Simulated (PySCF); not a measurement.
# InSiH4OF (SMILES O[SiH](F)[InH2]): levels of theory compared

We compute a comparison of 3 runs (MP2/ANO-RCC-MB, MP2/ANO-RCC-VDZ, MP2/ANO-RCC-VDZP) of InSiH4OF. Input form: a Python script.

The calculation is run with PySCF 2.14.0.

## Step 1: The structure to begin with

InSiH4OF has 8 atoms, charge 0, and is taken as a singlet. As SMILES, `O[SiH](F)[InH2]`. Geometry: a GFN2-xTB relaxation, a rough one for these elements and not checked as a minimum. This is one conformer, not always the lowest.

Bond lengths: O1–Si2 1.625 Å, Si2–F3 1.627 Å, Si2–In4 2.577 Å, O1–H5 0.958 Å, Si2–H6 1.469 Å, In4–H7 1.768 Å, In4–H8 1.768 Å. Angles: O1–Si2–F3 106.6°, O1–Si2–In4 97.0°, F3–Si2–In4 111.2°, O1–Si2–H6 112.0°, F3–Si2–H6 100.2°, In4–Si2–H6 128.6°, Si2–O1–H5 121.5°, Si2–In4–H7 123.0°, Si2–In4–H8 125.2°, H7–In4–H8 111.7°.

## Step 2: A single-point energy at MP2/ANO-RCC-MB (sfX2C) (run 1)

calc.py reads:

```python
from pyscf import gto, scf, mp

mol = gto.Mole()
mol.atom = '''
O     -1.992111     1.821091    -1.703720
Si    -0.318872     1.500008     0.850944
F     -2.310700     1.114825     3.161909
In     1.810490    -2.709149    -0.357801
H     -3.395441     2.963147    -1.779555
H      0.872373     3.886845     1.618777
H      5.125183    -3.126193    -0.390191
H      0.209098    -5.450575    -1.400363
'''
mol.basis = 'ano-rcc-mb'
mol.charge = 0
mol.verbose = 3
mol.unit = 'bohr'
mol.max_memory = 1860
mol.build()

mf = scf.RHF(mol)
mf = mf.x2c()
mf.conv_tol = 1e-10
mf.kernel()
if not mf.converged:
    mf = mf.newton().run(mf.mo_coeff, mf.mo_occ)

pt = mp.MP2(mf, frozen=25).run()
e_tot = pt.e_tot
print('Final energy', e_tot)
```

The run is started by

```sh
OMP_NUM_THREADS=1 python calc.py
```

Log:

```text
converged SCF energy = -6344.34245905258
E(RMP2) = -6344.44852974956  E_corr = -0.106070696972988
E(SCS-RMP2) = -6344.45694143527  E_corr = -0.11448238268394
Final energy -6344.448529749556
```

Run time: 9.9 s. Hardware: 1 thread of Arm Neoverse V1, shared host; peak memory 0.17 GiB.

## Step 3: A single-point energy at MP2/ANO-RCC-VDZ (sfX2C) (run 2)

run.py reads:

```python
from pyscf import gto, scf, mp

mol = gto.M(
    atom=[
    ('O', (-1.054180, 0.963680, -0.901570)),
    ('Si', (-0.168740, 0.793770, 0.450300)),
    ('F', (-1.222770, 0.589940, 1.673210)),
    ('In', (0.958070, -1.433620, -0.189340)),
    ('H', (-1.796790, 1.568030, -0.941700)),
    ('H', (0.461640, 2.056830, 0.856620)),
    ('H', (2.712130, -1.654310, -0.206480)),
    ('H', (0.110650, -2.884320, -0.741040)),
],
    spin=0,
    basis='ano-rcc-vdz',
    verbose=3,
    max_memory=1860,
)

mf = scf.RHF(mol)
mf = mf.sfx2c1e()
mf.conv_tol = 1e-10
mf.kernel()
if not mf.converged:
    mf = mf.newton().run(mf.mo_coeff, mf.mo_occ)

pt = mp.MP2(mf, frozen=25).run()
etot = pt.e_tot
print(f'total energy: {etot:.8f} hartree')
```

The run is started by

```sh
OMP_NUM_THREADS=1 python run.py
```

Log:

```text
converged SCF energy = -6344.51285775138
E(RMP2) = -6344.85118627693  E_corr = -0.3383285255535
E(SCS-RMP2) = -6344.8469324002  E_corr = -0.334074648825307
total energy: -6344.85118628 hartree
```

Run time: 11 s. Hardware: 1 thread of Arm Neoverse V1, shared host; peak memory 0.18 GiB.

## Step 4: The energy at MP2/ANO-RCC-VDZP (sfX2C) (run 3)

run.py reads:

```python
# O[SiH](F)[InH2]
from pyscf import gto, mp

mol = gto.Mole()
mol.atom = [
    ('O', (-1.054180, 0.963680, -0.901570)),
    ('Si', (-0.168740, 0.793770, 0.450300)),
    ('F', (-1.222770, 0.589940, 1.673210)),
    ('In', (0.958070, -1.433620, -0.189340)),
    ('H', (-1.796790, 1.568030, -0.941700)),
    ('H', (0.461640, 2.056830, 0.856620)),
    ('H', (2.712130, -1.654310, -0.206480)),
    ('H', (0.110650, -2.884320, -0.741040)),
]
mol.charge = 0
mol.verbose = 3
mol.basis = 'ano-rcc-vdzp'
mol.max_memory = 1860
mol.build()

mf = mol.RHF()
mf = mf.x2c()
mf.conv_tol = 1e-10
mf.kernel()
if not mf.converged:
    mf = mf.newton().run(mf.mo_coeff, mf.mo_occ)

pt = mp.MP2(mf, frozen=25).run()
energy = pt.e_tot
print('E = %.10f Eh' % energy)
```

The run is started by

```sh
OMP_NUM_THREADS=1 python run.py
```

Log:

```text
converged SCF energy = -6344.65442092733
E(RMP2) = -6345.54528149108  E_corr = -0.890860563752767
E(SCS-RMP2) = -6345.48485902819  E_corr = -0.83043810086221
E = -6345.5452814911 Eh
```

Run time: 43 s. Hardware: 1 thread of Arm Neoverse V1, shared host; peak memory 0.34 GiB.

## Step 5: Overview of the runs

```csv
run,level,energy (Eh),dipole moment (D) of the reference,HOMO energy (eV),LUMO energy (eV),wall time
1,MP2/ANO-RCC-MB (sfX2C),-6344.448530,1.17,-10.60,-0.21,9.9 s
2,MP2/ANO-RCC-VDZ (sfX2C),-6344.851186,1.69,-10.53,0.12,11 s
3,MP2/ANO-RCC-VDZP (sfX2C),-6345.545281,1.54,-10.21,0.37,43 s
```

## Step 6: Results

```
                                           quantity           value
                                run 3: total energy  -6345.54528 Eh
        run 3: dipole moment (Hartree–Fock density)          1.54 D
         run 3: HOMO energy (Hartree–Fock orbitals)       -10.21 eV
         run 3: LUMO energy (Hartree–Fock orbitals)         0.37 eV
       run 3: HOMO–LUMO gap (Hartree–Fock orbitals)        10.58 eV
run 3: correlation energy (25 core orbitals frozen)      -890.9 mEh
```

In run 1 the basis is minimal, so the values are rough. All runs together took 64 s, the longest 43 s.
